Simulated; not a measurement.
**Rb2NaFeF6: a trial structure relaxed**

Aim: relax Rb2NaFeF6 from this start, structure reported for this formula (Fm-3m, No. 225), and see where it ends.

Computed with an electronic-structure code (DFT PBE, scalar-relativistic, plane waves, PAW, unless a step's input says otherwise).

1 further run of the same task is left out (it didn't finish).

### 1 The structure to begin with

The structure is cubic, space group Fm-3m (No. 225). Conventional cell: a = 8.462 Å, b = 8.462 Å, c = 8.462 Å, α = 90.00°, β = 90.00°, γ = 90.00°. Around Rb (site symmetry -43m) lie 12 F at 3.00 Å. Around Na (site symmetry m-3m) lie 6 F at 2.30 Å. Fe (site symmetry m-3m) is surrounded by 6 F at 1.93 Å. F (site symmetry 4mm) has 1 Fe at 1.93 Å and 1 Na at 2.30 Å as nearest neighbours.

Coordinates:

```cif
data_structure
_symmetry_space_group_name_H-M 'Fm-3m'
_symmetry_Int_Tables_number 225
_cell_length_a 8.4620
_cell_length_b 8.4620
_cell_length_c 8.4620
_cell_angle_alpha 90.000
_cell_angle_beta 90.000
_cell_angle_gamma 90.000
_cell_volume 605.93
loop_
_atom_site_label
_atom_site_type_symbol
_atom_site_symmetry_multiplicity
_atom_site_Wyckoff_symbol
_atom_site_fract_x
_atom_site_fract_y
_atom_site_fract_z
_atom_site_occupancy
Rb1 Rb 8 c 0.25000 0.75000 0.75000 1
Na1 Na 4 b 0.50000 0.00000 0.00000 1
Fe1 Fe 4 a 0.00000 0.00000 0.00000 1
F1 F 24 e 0.22840 0.00000 0.00000 1
```

(A quick probe on a coarse mesh, which set the mesh and smearing, is not shown.)

### 3 Rough relaxation on the coarse mesh

input.yaml

```yaml
crystal:
  lattice:
    - [0.0, 4.231, 4.231]
    - [4.231, 0.0, 4.231]
    - [4.231, 4.231, 0.0]
  atoms:
    - { symbol: Rb, position: [0.25, 0.25, 0.25] }
    - { symbol: Rb, position: [0.75, 0.75, 0.75] }
    - { symbol: Na, position: [0.5, 0.5, 0.5] }
    - { symbol: Fe, position: [0.0, 0.0, 0.0], spin: 4.29 }
    - { symbol: F, position: [0.7716, 0.2284, 0.2284], spin: 0.13 }
    - { symbol: F, position: [0.2284, 0.7716, 0.2284], spin: 0.13 }
    - { symbol: F, position: [0.2284, 0.7716, 0.7716], spin: 0.13 }
    - { symbol: F, position: [0.7716, 0.2284, 0.7716], spin: 0.13 }
    - { symbol: F, position: [0.2284, 0.2284, 0.7716], spin: 0.13 }
    - { symbol: F, position: [0.7716, 0.7716, 0.2284], spin: 0.13 }
basis:
  ecutwfc: 420
kpoints:
  mp_grid: { grid: [4, 4, 4] }
hamiltonian:
  xc: pbe
scf:
  occupations: { method: gaussian, width: 0.1 }
  lower_state_search: "off"
output:
  forces: true
  stress: true
  eigenvalues: true
  populations: true
magnetization:
  spin_polarized: true
relax:
  adjacent_minimum: "off"
  f_tol: 0.04
  max_steps: 70
  cell: { stress_tol: 0.4 }
```

Started as:

```sh
$ dft run input.yaml --threads 1 --pin off --max-ram 2560MiB --backend cpu --events-out ev --progress --plain --runs-dir out
```

Further runs follow: relaxing cell and atoms.

**Question.** What will these runs give?

**Answer**, as computed:

Formation energies count from the elements, computed with the same settings in runs not shown here.

| quantity | value |
| --- | --- |
| cell (conventional) | a = 8.623 Å, b = 8.623 Å, c = 8.623 Å, α = 90.00°, β = 90.00°, γ = 90.00° |
| space group | Fm-3m (No. 225) |
| volume | 16.03 Å³/atom |
| gap on the mesh | 1.66 eV |
| formation energy from the elements | -2.622 eV/atom |
| largest moment | 3.92 μB |

In words: The space group stayed Fm-3m, and from the first guess the volume went from 15.15 to 16.03 Å³/atom. With -2.62 eV/atom it lies under the elements, which doesn't yet make it stable against other compounds of them.

These are semilocal Kohn-Sham gaps, which aren't the measured quantity. Such gaps usually fall short of the measured ones.

Wall-clock times with 10 atoms in the input: PBE single point, 17 s; PBE cell relaxation (2 runs), 74 to 75 s each. They ran on one thread of Arm Neoverse V1. Each time covers all that its run computed. The hosts were shared, so the times are rough. The program was a development build.
